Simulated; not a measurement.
This script drives the program, Python API.

`ch5nste.py`:
```python
"""CH5NSTe at several levels of theory."""

from pathlib import Path
import logging
import sys

import dft as az
import numpy as np

logging.basicConfig(stream=sys.stdout, format="%(name)s: %(message)s")
logger = logging.getLogger("dft_job")
logger.setLevel(logging.INFO)


def main() -> None:
    geometry_ang = [
        ("N", (0.3699, 0.9934, -0.8668)),
        ("C", (0.4862, -0.0027, 0.1299)),
        ("S", (0.4905, -1.6306, -0.6838)),
        ("Te", (-1.039, 0.0808, 1.5632)),
        ("H", (-0.6233, 0.9229, -1.3265)),
        ("H", (0.3322, 1.9799, -0.3943)),
        ("H", (1.48, 0.1589, 0.6655)),
        ("H", (0.8624, -2.2802, 0.5273)),
        ("H", (-2.2704, -0.2687, 0.3685)),
    ]
    molecule = az.Crystal.molecule()
    for symbol, xyz in geometry_ang:
        molecule = molecule.atom(symbol, xyz)

    job = molecule.calculation().basis(gaussian="def2-SVP")

    logger.info("functional    E (Ha)        dipole (D)   HOMO (eV)  LUMO (eV)")
    for name in ["pbe", "b3lyp", "pbe0", "cam_b3lyp", "lda"]:
        summary = job.functional(name).forces().orbitals().run(runs_dir="runs").report
        lines = Path(summary["orbitals_path"]).read_text().splitlines()
        field_of = lambda key: [line.split("=")[1].strip() for line in lines if line.startswith(key)]
        orbitals = [(27.211386 * float(e), s, float(n)) for e, s, n in zip(field_of("Ene="), field_of("Spin="), field_of("Occup="))]
        homo = max(e for e, _, n in orbitals if n > 0.5)
        lumo = min(e for e, _, n in orbitals if n < 0.5)
        dipole = 4.803205 * np.linalg.norm(summary["charge_distribution"]["dipole_moment_e_ang"])
        logger.info(f"{name:10s} {summary['free_energy_ev'] / 27.211386246:14.6f} {dipole:9.3f} {homo:11.3f} {lumo:10.3f}")


if __name__ == "__main__":
    main()
```

It is started by `python ch5nste.py`. How long does it take on 1 thread of Arm Neoverse V2 (shared host), and how much memory does it need?

It took about 22 s, with a peak of 0.31 GiB, for 5 runs of the engine.

```console
$ python ch5nste.py
dft_job: functional    E (Ha)        dipole (D)   HOMO (eV)  LUMO (eV)
dft_job: pbe           -761.530489     1.079      -4.738     -1.783
dft_job: b3lyp         -761.930840     1.145      -5.623     -1.178
dft_job: pbe0          -761.588820     1.191      -5.897     -0.998
dft_job: cam_b3lyp     -761.776975     1.211      -7.108      0.091
dft_job: lda           -759.239998     1.031      -4.843     -1.944
```

Caveats:
- Total energies depend on the basis set; only differences at equal settings carry meaning.
- The geometry is a force-field or estimated start, not a minimum of this method, and the basis set is short of its limit. A lower total doesn't mark the better method: functionals have no common bound, and MP2 and coupled cluster aren't variational.
- def2 sets replace the cores of elements past krypton by effective core potentials.
- b3lyp holds the VWN-RPA fit, as in Gaussian; the form of ORCA and Turbomole is b3lyp5.
- Levels such as HOMO and LUMO are orbital energies: with these approximate functionals they aren't the ionisation energy and electron affinity, and their gap isn't the fundamental gap.
